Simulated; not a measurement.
# HfPt3: one candidate structure, part 2 of 3

Aim: relax HfPt3 from this start, Na3As type (P6_3/mmc, No. 194), and see where it ends.

DFT PBE, scalar-relativistic, plane waves, PAW. The steps go on from the part before.

### Step 3. Coarse relaxation


input.yaml, as its differences from that of step 2:

```diff
@@ -27 +27,6 @@
   eigenvalues: true
+relax:
+  adjacent_minimum: "off"
+  f_tol: 0.04
+  max_steps: 70
+  cell: { stress_tol: 0.4 }
```

Command:

```bash
$ dft run input.yaml --threads 1 --pin off --max-ram 2560MiB --backend cpu --events-out ev --progress --plain --runs-dir out
```

What it wrote:

```text
Warning: RAYON_NUM_THREADS=1 ignored (pool sized by the plan → 1); use --threads N
Engine: dft, x86_64-unknown-linux-gnu
Pseudopotentials: kind: paw
Pseudopotential: Hf, paw, valence charge 26, recommended cutoff 420 eV (normal), Hf.paw
Pseudopotential: Pt, paw, valence charge 18, recommended cutoff 420 eV (normal), Pt.paw
Functional definition: PBE
  parameter kappa = 0.804
  parameter beta = 0.06672455060314922
  exchange = pbe_x(kappa = kappa, mu = beta*pi^2/3)
  correlation = pbe_c(beta = beta)
Crystal: 8 atoms, lattice volume = 138.084 Å³
Basis set: ecut = 420 eV, 2673 PW (Γ), exchange–correlation on 64×64×108 points (8 copies of the dense FFT grid, shifted against one another)
Bands: 96, of which v1, the nominal top of the filled ones, is band 80 counted from 1 (79 counted from 0)
Symmetry: 24 space group operations
Space group: P63/mmc (ITA 194), of the structure as read, at distance tolerance 5.2e-5 Å
k-points: 14 of 72
Non-local potential: Hf, projectors of the file, l = 0: 3, l = 1: 2, l = 2: 2, l = 3: 3
Non-local potential: Pt, projectors of the file, l = 0: 3, l = 1: 2, l = 2: 2, l = 3: 1
PAW form: soft (Blöchl's): semilocal exchange-correlation on the pseudo side does not see the compensation charge
PAW one-centre angular grid: Hf, 590 points (default); XC on 64 Gauss nodes
PAW one-centre angular grid: Pt, 590 points (default); XC on 64 Gauss nodes
Initial density: superposition of atomic densities (neutral atoms: chi_scale 0, normalization atom), corrected by the library's trained network
Initial wavefunctions: pseudopotential atomic-orbital guess
Functional: x = pbe(κ = 0.804, μ = 0.2195149727645171), c = pbe(β = 0.06672455060314922)
SCF iter   1: F=—  HF=-106585.386878 eV  |F-HF|=—  |Δ(HF+E_count)|=         —  Δρ=6.77e-3  dr2=7.91e-2  ethr=1.77e-3  ⟨swp⟩=5.3  Hψ=4228  notcnv=0  defer=27
preconditioner: auto → Kerker (q_TF=auto, 2.796 Å⁻¹)  [metal: Δε(μ)=0.060 eV  Ē_g=12.470 eV  σ=0.100 eV  W_gap=0.32  n_scr=42 (ndim 8)  ℏωp=32.8 eV  f_vac=0.001  D(μ)=3.67/eV (n_scr^D=22)]
SCF iter   2: F=—  HF=-106585.384122 eV  |F-HF|=—  |Δ(HF+E_count)|=   2.76e-3  Δρ=3.90e-3  dr2=2.83e-2  ethr=4.95e-5  ⟨swp⟩=1.9  Hψ=1793  notcnv=0  defer=30
SCF iter   3: F=—  HF=-106585.380128 eV  |F-HF|=—  |Δ(HF+E_count)|=   3.99e-3  Δρ=6.94e-4  dr2=9.92e-4  ethr=1.77e-5  ⟨swp⟩=2.0  Hψ=1673  notcnv=0  defer=30
SCF iter   4: F=—  HF=-106585.379925 eV  |F-HF|=—  |Δ(HF+E_count)|=   2.04e-4  Δρ=3.74e-4  dr2=1.71e-4  ethr=6.20e-7  ⟨swp⟩=2.1  Hψ=2217  notcnv=0  defer=30
SCF iter   5: F=—  HF=-106585.379785 eV  |F-HF|=—  |Δ(HF+E_count)|=   1.40e-4  Δρ=1.07e-4  dr2=1.92e-5  ethr=1.07e-7  ⟨swp⟩=2.1  Hψ=2119  notcnv=0  defer=30
SCF iter   6: F=—  HF=-106585.379800 eV  |F-HF|=—  |Δ(HF+E_count)|=   1.54e-5  Δρ=3.50e-5  dr2=1.50e-6  ethr=1.20e-8  ⟨swp⟩=2.0  Hψ=2017  notcnv=0  defer=30
SCF iter   7: F=-106585.379800 eV  HF=-106585.379800 eV  |F-HF|=2.48e-8  |Δ(HF+E_count)|=   5.80e-8  Δρ=6.74e-6  dr2=5.43e-8  ethr=6.25e-11  ⟨swp⟩=8.0  Hψ=6211  notcnv=0
SCF 1 converged in 7 iterations: F = -106585.379800 eV  dr2 = 5.43e-8
relax step   1: F+E_penalty+E_count = -106585.37979994 eV  Δ(F+E_penalty+E_count) = +0.000e0 eV  max|allowed force component| = 8.723e-1 eV/Å  Δτ_max = 0.0000 Å  P = +10.471 GPa  Ω = 138.084 Å³  (7 SCF iters, dr2 threshold 1.00e-7 eV, accepted)
Crystal: 8 atoms, lattice volume = 146.978 Å³
Basis set: ecut = 420 eV, 2889 PW (Γ), exchange–correlation on 64×64×108 points (8 copies of the dense FFT grid, shifted against one another)
Initial density: handed on by an earlier stage of this run
Initial wavefunctions: those handed on with the density
iter 1 solved again at ethr=4.58e-4 eV; its pass at ethr=3.10e-3 eV (dr2=7.32e-1 eV) is discarded
SCF iter   1: F=—  HF=-106586.041436 eV  |F-HF|=—  |Δ(HF+E_count)|=         —  Δρ=1.59e-2  dr2=7.39e-1  ethr=4.58e-4  ⟨swp⟩=2.0  Hψ=5613  notcnv=0
preconditioner: auto → Kerker (q_TF=auto, 2.767 Å⁻¹)  [metal: Δε(μ)=0.035 eV  Ē_g=12.144 eV  σ=0.100 eV  W_gap=0.19  n_scr=36 (ndim 8)  ℏωp=31.8 eV  f_vac=0.007  D(μ)=3.42/eV (n_scr^D=22)]
SCF iter   2: F=—  HF=-106585.946182 eV  |F-HF|=—  |Δ(HF+E_count)|=   9.53e-2  Δρ=8.82e-3  dr2=2.52e-1  ethr=4.58e-4  ⟨swp⟩=1.0  Hψ=1344  notcnv=0
SCF iter   3: F=—  HF=-106585.896858 eV  |F-HF|=—  |Δ(HF+E_count)|=   4.93e-2  Δρ=1.83e-3  dr2=8.97e-3  ethr=1.57e-4  ⟨swp⟩=2.1  Hψ=2032  notcnv=0
SCF iter   4: F=—  HF=-106585.893593 eV  |F-HF|=—  |Δ(HF+E_count)|=   3.27e-3  Δρ=1.27e-3  dr2=1.81e-3  ethr=5.60e-6  ⟨swp⟩=2.0  Hψ=2421  notcnv=0
SCF iter   5: F=—  HF=-106585.892338 eV  |F-HF|=—  |Δ(HF+E_count)|=   1.26e-3  Δρ=5.28e-4  dr2=4.28e-4  ethr=1.13e-6  ⟨swp⟩=2.1  Hψ=1769  notcnv=0
SCF iter   6: F=—  HF=-106585.892200 eV  |F-HF|=—  |Δ(HF+E_count)|=   1.38e-4  Δρ=1.18e-4  dr2=2.83e-5  ethr=2.68e-7  ⟨swp⟩=2.0  Hψ=1945  notcnv=0
SCF iter   7: F=—  HF=-106585.892194 eV  |F-HF|=—  |Δ(HF+E_count)|=   5.72e-6  Δρ=2.72e-5  dr2=2.46e-6  ethr=1.77e-8  ⟨swp⟩=2.0  Hψ=2120  notcnv=0
SCF iter   8: F=-106585.892194 eV  HF=-106585.892194 eV  |F-HF|=1.05e-8  |Δ(HF+E_count)|=   5.69e-7  Δρ=8.54e-6  dr2=1.96e-7  ethr=5.00e-10  ⟨swp⟩=5.4  Hψ=5569  notcnv=0
SCF 2 converged in 8 iterations: F = -106585.892194 eV  dr2 = 1.96e-7
relax step   2: F+E_penalty+E_count = -106585.89219370 eV  Δ(F+E_penalty+E_count) = -5.124e-1 eV  max|allowed force component| = 2.041e-1 eV/Å  Δτ_max = 0.0397 Å  P = -2.519 GPa  Ω = 146.978 Å³  energy of the carried Pulay correction = -4.336e-3 eV  (8 SCF iters, dr2 threshold 8.00e-7 eV, accepted)
Crystal: 8 atoms, lattice volume = 145.467 Å³
Basis set: ecut = 420 eV, 2829 PW (Γ), exchange–correlation on 64×64×108 points (8 copies of the dense FFT grid, shifted against one another)
iter 1 solved again at ethr=2.60e-5 eV; its pass at ethr=3.10e-3 eV (dr2=4.16e-2 eV) is discarded
SCF iter   1: F=—  HF=-106585.960256 eV  |F-HF|=—  |Δ(HF+E_count)|=         —  Δρ=3.59e-3  dr2=3.67e-2  ethr=2.60e-5  ⟨swp⟩=2.0  Hψ=5438  notcnv=0
preconditioner: auto → Kerker (q_TF=auto, 2.772 Å⁻¹)  [metal: Δε(μ)=0.074 eV  Ē_g=12.259 eV  σ=0.100 eV  W_gap=0.39  n_scr=36 (ndim 8)  ℏωp=32.0 eV  f_vac=0.007  D(μ)=4.66/eV (n_scr^D=36)]
SCF iter   2: F=—  HF=-106585.955853 eV  |F-HF|=—  |Δ(HF+E_count)|=   4.40e-3  Δρ=1.96e-3  dr2=1.25e-2  ethr=2.29e-5  ⟨swp⟩=1.0  Hψ=1344  notcnv=0
SCF iter   3: F=—  HF=-106585.953360 eV  |F-HF|=—  |Δ(HF+E_count)|=   2.49e-3  Δρ=4.11e-4  dr2=6.05e-4  ethr=7.84e-6  ⟨swp⟩=2.4  Hψ=2229  notcnv=0
SCF iter   4: F=—  HF=-106585.953204 eV  |F-HF|=—  |Δ(HF+E_count)|=   1.55e-4  Δρ=2.55e-4  dr2=7.53e-5  ethr=3.78e-7  ⟨swp⟩=2.0  Hψ=2372  notcnv=0
SCF iter   5: F=—  HF=-106585.953148 eV  |F-HF|=—  |Δ(HF+E_count)|=   5.61e-5  Δρ=8.85e-5  dr2=8.90e-6  ethr=4.71e-8  ⟨swp⟩=2.1  Hψ=2188  notcnv=0
SCF iter   6: F=—  HF=-106585.953147 eV  |F-HF|=—  |Δ(HF+E_count)|=   1.01e-6  Δρ=2.29e-5  dr2=1.55e-6  ethr=5.56e-9  ⟨swp⟩=2.2  Hψ=1881  notcnv=0
SCF iter   7: F=-106585.953147 eV  HF=-106585.953147 eV  |F-HF|=1.24e-7  |Δ(HF+E_count)|=   3.28e-8  Δρ=1.02e-5  dr2=3.16e-7  ethr=5.00e-10  ⟨swp⟩=5.1  Hψ=5217  notcnv=0
SCF 3 converged in 7 iterations: F = -106585.953147 eV  dr2 = 3.16e-7
relax step   3: F+E_penalty+E_count = -106585.95314713 eV  Δ(F+E_penalty+E_count) = -6.095e-2 eV  max|allowed force component| = 1.235e-1 eV/Å  Δτ_max = 0.0040 Å  P = -0.641 GPa  Ω = 145.467 Å³  energy of the carried Pulay correction = -3.619e-3 eV  (7 SCF iters, dr2 threshold 8.00e-7 eV, accepted)
Crystal: 8 atoms, lattice volume = 144.858 Å³
iter 1 solved again at ethr=6.47e-6 eV; its pass at ethr=3.10e-3 eV (dr2=1.04e-2 eV) is discarded
SCF iter   1: F=—  HF=-106585.969290 eV  |F-HF|=—  |Δ(HF+E_count)|=         —  Δρ=2.02e-3  dr2=9.14e-3  ethr=6.47e-6  ⟨swp⟩=2.0  Hψ=6489  notcnv=0
preconditioner: auto → Kerker (q_TF=auto, 2.774 Å⁻¹)  [metal: Δε(μ)=0.058 eV  Ē_g=12.286 eV  σ=0.100 eV  W_gap=0.32  n_scr=36 (ndim 8)  ℏωp=32.1 eV  f_vac=0.007  D(μ)=4.73/eV (n_scr^D=36)]
SCF iter   2: F=—  HF=-106585.968119 eV  |F-HF|=—  |Δ(HF+E_count)|=   1.17e-3  Δρ=1.16e-3  dr2=3.53e-3  ethr=5.71e-6  ⟨swp⟩=1.0  Hψ=1344  notcnv=0
SCF iter   3: F=—  HF=-106585.967442 eV  |F-HF|=—  |Δ(HF+E_count)|=   6.77e-4  Δρ=2.30e-4  dr2=1.19e-4  ethr=2.21e-6  ⟨swp⟩=2.0  Hψ=1888  notcnv=0
SCF iter   4: F=—  HF=-106585.967369 eV  |F-HF|=—  |Δ(HF+E_count)|=   7.28e-5  Δρ=1.45e-4  dr2=2.88e-5  ethr=7.45e-8  ⟨swp⟩=2.0  Hψ=2372  notcnv=0
SCF iter   5: F=—  HF=-106585.967356 eV  |F-HF|=—  |Δ(HF+E_count)|=   1.31e-5  Δρ=5.92e-5  dr2=7.84e-6  ethr=1.80e-8  ⟨swp⟩=2.4  Hψ=2168  notcnv=0
SCF iter   6: F=—  HF=-106585.967354 eV  |F-HF|=—  |Δ(HF+E_count)|=   1.74e-6  Δρ=1.97e-5  dr2=1.03e-6  ethr=4.90e-9  ⟨swp⟩=2.1  Hψ=2048  notcnv=0
SCF iter   7: F=-106585.967354 eV  HF=-106585.967354 eV  |F-HF|=3.38e-8  |Δ(HF+E_count)|=   2.50e-7  Δρ=4.97e-6  dr2=8.63e-8  ethr=5.00e-10  ⟨swp⟩=4.5  Hψ=4892  notcnv=0
SCF 4 converged in 7 iterations: F = -106585.967354 eV  dr2 = 8.63e-8
relax step   4: F+E_penalty+E_count = -106585.96735409 eV  Δ(F+E_penalty+E_count) = -1.421e-2 eV  max|allowed force component| = 1.751e-2 eV/Å  Δτ_max = 0.0060 Å  P = +0.295 GPa  Ω = 144.858 Å³  energy of the carried Pulay correction = -3.327e-3 eV  (7 SCF iters, dr2 threshold 8.00e-7 eV, accepted)
Basis set: ecut = 420 eV, 2829 PW (Γ), exchange–correlation on 60×60×120 points (8 copies of the dense FFT grid, shifted against one another)
Initial wavefunctions: pseudopotential atomic-orbital guess (no wavefunctions were taken with the density)
iter 1 solved again at ethr=1.19e-7 eV; its pass at ethr=3.10e-3 eV (dr2=1.90e-4 eV) is discarded
SCF iter   1: F=—  HF=-106585.970124 eV  |F-HF|=—  |Δ(HF+E_count)|=         —  Δρ=1.92e-4  dr2=3.69e-6  ethr=1.19e-7  ⟨swp⟩=3.8  Hψ=7557  notcnv=0
preconditioner: auto → Kerker (q_TF=auto, 2.774 Å⁻¹)  [metal: Δε(μ)=0.065 eV  Ē_g=12.282 eV  σ=0.100 eV  W_gap=0.35  n_scr=36 (ndim 8)  ℏωp=32.1 eV  f_vac=0.007  D(μ)=4.70/eV (n_scr^D=36)]
SCF iter   2: F=—  HF=-106585.970246 eV  |F-HF|=—  |Δ(HF+E_count)|=   1.22e-4  Δρ=9.94e-5  dr2=1.35e-6  ethr=2.31e-9  ⟨swp⟩=2.0  Hψ=2388  notcnv=0
SCF iter   3: F=—  HF=-106585.970283 eV  |F-HF|=—  |Δ(HF+E_count)|=   3.67e-5  Δρ=4.93e-5  dr2=3.12e-7  ethr=8.41e-10  ⟨swp⟩=2.2  Hψ=1941  notcnv=0
SCF iter   4: F=—  HF=-106585.970295 eV  |F-HF|=—  |Δ(HF+E_count)|=   1.17e-5  Δρ=3.24e-6  dr2=1.55e-8  ethr=1.95e-10  ⟨swp⟩=2.1  Hψ=2456  notcnv=0
iter 5 did not close the SCF: its close was put off for the readings that it lacked (scf_convergence_deferred on its scf_iter line)
SCF iter   5: F=-106585.970295 eV  HF=-106585.970295 eV  |F-HF|=7.57e-10  |Δ(HF+E_count)|=   8.38e-9  Δρ=8.91e-7  dr2=2.42e-9  ethr=9.72e-12  ⟨swp⟩=2.0  Hψ=2365  notcnv=0
SCF iter   6: F=-106585.970295 eV  HF=-106585.970295 eV  |F-HF|=8.73e-11  |Δ(HF+E_count)|=  5.82e-11  Δρ=3.87e-7  dr2=3.94e-10  ethr=1.51e-12  ⟨swp⟩=2.1  Hψ=4333  notcnv=0
SCF 5 converged in 6 iterations: F = -106585.970295 eV  dr2 = 3.94e-10
relax step   5: F+E_penalty+E_count = -106585.97029479 eV  Δ(F+E_penalty+E_count) = -2.941e-3 eV  max|allowed force component| = 1.706e-2 eV/Å  Δτ_max = 0.0000 Å  P = +0.296 GPa  Ω = 144.858 Å³  stress off target by 3.52e-1 GPa  SCF on the basis re-selected at this cell (its energy is not comparable with the rows above)  (6 SCF iters)
basis re-selected at this cell: Δ(F+E_penalty+E_count) = -2.941e-3 eV, ΔP = +0.001 GPa vs the last step (what re-selecting the basis moved, of the pressure what is left beyond the Pulay correction that the steps carried, after the strain that the cell walked since its last selection, with what the two solves' SCF thresholds leave and, on support functions, any second-order correction that the steps lacked; it is no measure of the basis error at this ecutwfc). The dense FFT grid was sized anew with the basis: this SCF ran on 30×30×60 points, the steps before it on 32×32×54, so part of this shift can come from that change (see relax.cell in the input reference). This SCF's stress stands 3.52e-1 GPa from its target on what of the cell is left free (relax.cell.stress_tol is 4.00e-1 GPa) and its largest allowed force component is 1.71e-2 eV/Å (relax.f_tol is 4.00e-2 eV/Å): within both
SCF converged after 6 iterations
Free energy (F): -106585.970295 eV
Harris-Foulkes:  -106585.970295 eV  (|F-HF|=8.73e-11)
Internal energy: -106585.946814 eV  (E = F + TS)
E sigma→0 (E₀):  -106585.958555 eV
Entropy (-TS):   -0.023480 eV (-2.935 meV/atom)
Fermi energy:    19.885685 eV
--- Per-component energies (eV) ---
  E_band       = -1004.241731
  E_kinetic    = 4679.139479
  E_local      = -21072.079582  (includes V_loc(G=0)·N_el)
  E_nonlocal   = -1287.209303
  E_hartree    = 8961.030506
  E_xc         = -2172.657143
  E_vxc        = -2351.348663  (∫ρ·V_xc dr)
  E_paw        = -70583.143086  (= ΣΔE_a)
  E_vpaw       = 1105.195148  (= ΣTr[D̂ρ^β])
  E_aug_tail   = 0.001172  (compensation charges beyond the density's cutoff)
  E_ewald      = -25111.028857
  E_smearing   = -0.023480  (= −TS)
  E_closure    = 0.000000  (closes the sum)
  Σ components = -106585.970295   (vs F -106585.970295, Δ=0.00e0)
--- Forces (eV/Å), atoms counted from 1 ---
  atom   1  Hf    -0.00000000     0.00000000    -0.00000000
  atom   2  Hf     0.00000000    -0.00000000     0.00000000
  atom   3  Pt     0.00000000    -0.00000000     0.00000000
  atom   4  Pt    -0.00000000     0.00000000    -0.00000000
  atom   5  Pt    -0.00000000     0.00000000     0.01705590
  atom   6  Pt     0.00000000    -0.00000000     0.01705590
  atom   7  Pt    -0.00000000     0.00000000    -0.01705590
  atom   8  Pt     0.00000000    -0.00000000    -0.01705590
  max |Σ_I F_I| component: 6.25e-17 eV/Å
--- Stress (GPa, compression-positive) ---
        0.267732      -0.000000       0.000000
       -0.000000       0.267732       0.000000
        0.000000       0.000000       0.352320
  P = ⅓ Tr σ = 0.2959 GPa (2.959 kbar)
--- Band table (eV; the first three rows and the last of 14) ---
  k-point 0: bands = ["-78.0376", "-78.0375", "-77.9284", "-77.9249", "-77.9201", "-77.9166", "-41.7466", "-41.7459", "-32.3958", "-32.3958", "-32.3945", "-32.3945", "-32.2270", "-32.1958", "-32.1728", "-32.1728", "-32.1720", "-32.1720", "-32.1563", "-32.1521", "-32.1175", "-32.0983", "-32.0983", "-32.0963", "-32.0963", "-32.0914", "-10.4856", "-10.4856", "-10.4833", "-10.4833", "-10.4451", "-10.4340", "8.3097", "8.3098", "8.3210", "8.3210", "8.3212", "8.3212", "8.3267", "8.3267", "8.3283", "8.3283", "8.3291", "8.3308", "8.3308", "8.3310", "11.5070", "13.2640", "14.8525", "15.0818", "15.4051", "15.4051", "15.4147", "15.4147", "15.4216", "15.4216", "15.5028", "15.5028", "15.8966", "16.8029", "16.8029", "16.8906", "16.8906", "17.1277", "17.3338", "17.6100", "17.6100", "18.2438", "18.2438", "18.2711", "18.2711", "18.3660", "18.3660", "18.4027", "18.7475", "18.7475", "19.3340", "19.8418", "19.8418", "20.0440", "21.1486", "21.1486", "22.2164", "22.2164", "22.5256", "22.5256", "23.3647", "23.6537", "24.0136", "24.0136", "25.8039", "26.2336", "27.6922", "28.0167", "28.0167", "28.8341"]
  k-point 1: bands = ["-78.0375", "-78.0375", "-77.9270", "-77.9270", "-77.9180", "-77.9180", "-41.7462", "-41.7462", "-32.3952", "-32.3952", "-32.3952", "-32.3952", "-32.2149", "-32.2149", "-32.1724", "-32.1724", "-32.1724", "-32.1724", "-32.1527", "-32.1527", "-32.1024", "-32.1024", "-32.0973", "-32.0973", "-32.0973", "-32.0973", "-10.4845", "-10.4845", "-10.4845", "-10.4845", "-10.4398", "-10.4398", "8.3096", "8.3096", "8.3211", "8.3211", "8.3211", "8.3211", "8.3267", "8.3267", "8.3296", "8.3296", "8.3296", "8.3296", "8.3296", "8.3296", "12.1770", "12.1770", "15.1243", "15.1243", "15.1243", "15.1243", "15.4164", "15.4164", "16.0074", "16.0074", "16.0074", "16.0074", "16.2785", "16.2785", "16.4488", "16.4488", "16.4488", "16.4488", "17.9689", "17.9689", "17.9689", "17.9689", "18.0092", "18.0092", "18.5162", "18.5162", "18.5162", "18.5162", "19.0082", "19.0082", "19.1184", "19.1184", "19.1184", "19.1184", "21.5652", "21.5652", "21.5652", "21.5652", "23.4126", "23.4126", "23.4126", "23.4126", "24.6855", "24.6855", "25.8432", "25.8432", "28.3598", "28.3598", "28.9329", "28.9329"]
  k-point 2: bands = ["-78.0375", "-78.0375", "-77.9279", "-77.9244", "-77.9206", "-77.9171", "-41.7471", "-41.7465", "-32.3974", "-32.3955", "-32.3950", "-32.3940", "-32.2239", "-32.2058", "-32.1856", "-32.1738", "-32.1731", "-32.1602", "-32.1539", "-32.1408", "-32.1289", "-32.1017", "-32.0962", "-32.0951", "-32.0947", "-32.0815", "-10.4912", "-10.4891", "-10.4832", "-10.4808", "-10.4442", "-10.4345", "8.3100", "8.3101", "8.3211", "8.3214", "8.3218", "8.3220", "8.3229", "8.3236", "8.3279", "8.3290", "8.3299", "8.3299", "8.3306", "8.3318", "11.8963", "13.4921", "14.8470", "14.9308", "15.0682", "15.3401", "15.4756", "15.5175", "15.5822", "15.7253", "15.7458", "15.8085", "15.9494", "16.3687", "16.4972", "16.8583", "16.8984", "17.3703", "17.4242", "17.5101", "17.7059", "18.1428", "18.1584", "18.2100", "18.2282", "18.2696", "18.2765", "18.5559", "18.5654", "18.6499", "19.2631", "19.6416", "19.8586", "20.2351", "20.2833", "21.0191", "21.8366", "22.0663", "22.5575", "22.6109", "23.1646", "23.8647", "24.0913", "24.6840", "26.1683", "26.6419", "26.6602", "26.6625", "27.2620", "27.4934"]
  k-point 13: bands = ["-78.0374", "-78.0374", "-77.9244", "-77.9244", "-77.9207", "-77.9207", "-41.7489", "-41.7489", "-32.3999", "-32.3999", "-32.3923", "-32.3923", "-32.2164", "-32.2164", "-32.2026", "-32.2026", "-32.1589", "-32.1589", "-32.1387", "-32.1387", "-32.1201", "-32.1201", "-32.0908", "-32.0908", "-32.0748", "-32.0748", "-10.5071", "-10.5071", "-10.4765", "-10.4765", "-10.4381", "-10.4381", "8.3045", "8.3045", "8.3223", "8.3223", "8.3236", "8.3236", "8.3241", "8.3241", "8.3273", "8.3273", "8.3277", "8.3277", "8.3306", "8.3306", "14.1881", "14.1881", "14.8159", "14.8159", "15.0643", "15.0643", "15.2272", "15.2272", "16.2237", "16.2237", "16.4567", "16.4567", "16.5297", "16.5297", "16.8661", "16.8661", "17.0193", "17.0193", "17.1855", "17.1855", "17.2867", "17.2867", "17.4975", "17.4975", "17.8387", "17.8387", "18.2405", "18.2405", "18.5875", "18.5875", "18.9892", "18.9892", "19.4946", "19.4946", "19.9254", "19.9254", "21.5448", "21.5448", "23.1191", "23.1191", "23.5934", "23.5934", "23.7904", "23.7904", "24.4334", "24.4334", "25.0001", "25.0001", "27.6494", "27.6494"]
--- Relaxed structure (4 steps of the walk, 4 accepted, 1 SCFs on fresh bases) ---
  F+E_penalty+E_count = -106585.97029479 eV   max|allowed force component| = 1.706e-2 eV/Å   (the final SCF, on the basis selected at the relaxed cell)
  cell:  # Å, volume = 144.8578 Å³
    - [4.472676912334197, 2.8677272663006157e-11, -4.7010771466938214e-18]
    - [-2.2363384561919344, 3.8734518289872217, 2.3505385733730155e-18]
    - [-8.212897854812332e-18, 1.3677385408445304e-33, 8.361348629321594]
  atoms:
    - { symbol: Hf, position: [0.33333333333333337, 0.6666666666666666, 0.25] }
    - { symbol: Hf, position: [0.6666666666666667, 0.33333333333333337, 0.7499999999999999] }
    - { symbol: Pt, position: [-1.0592614694129797e-33, -7.239275262215216e-34, 0.25] }
    - { symbol: Pt, position: [0.0, 3.956647247159651e-34, 0.7499999999999999] }
    - { symbol: Pt, position: [0.33333333333333337, 0.6666666666666666, 0.5795325213810675] }
    - { symbol: Pt, position: [0.6666666666666667, 0.33333333333333337, 0.07953252138106731] }
    - { symbol: Pt, position: [0.33333333333333337, 0.6666666666666666, 0.9204674786189325] }
    - { symbol: Pt, position: [0.6666666666666667, 0.33333333333333337, 0.4204674786189327] }
```

Wall time 73 s (1 thread of Intel Xeon Platinum 8259CL at 2.50GHz (Skylake/Cascade Lake), shared host); peak memory 0.57 GiB.

Relaxation path:

```
step  E - E(step 1) (eV/cell)  largest force component (eV/Å)  pressure (GPa)  volume (Å³)
   1                   0.0000                          0.8723           10.47       138.08
   2                  -0.5124                          0.2041           -2.52       146.98
   3                  -0.5733                          0.1235           -0.64       145.47
   4                  -0.5876                          0.0175            0.30       144.86
   5                  -0.5905                          0.0171            0.30       144.86
```

Step 1 is the start. Step 5 repeats the geometry before it on a plane-wave basis chosen anew for that cell, so its energy need not be comparable with the rows above.

|  | before | after | change |
| --- | --- | --- | --- |
| a (Å) | 4.502 | 4.473 | -0.7 % |
| b (Å) | 4.502 | 4.473 | -0.7 % |
| c (Å) | 7.866 | 8.361 | +6.3 % |
| volume (Å³/atom) | 17.26 | 18.11 | +4.9 % |
| shortest distance (Å) | 2.599 | 2.582 | -0.7 % |
| space group (0.01 Å) | P6_3/mmc | P6_3/mmc | same |

The run keeps the 24 symmetry operations of the start, so it could not have lowered the symmetry.

(Part 2 of 3 ends here.)
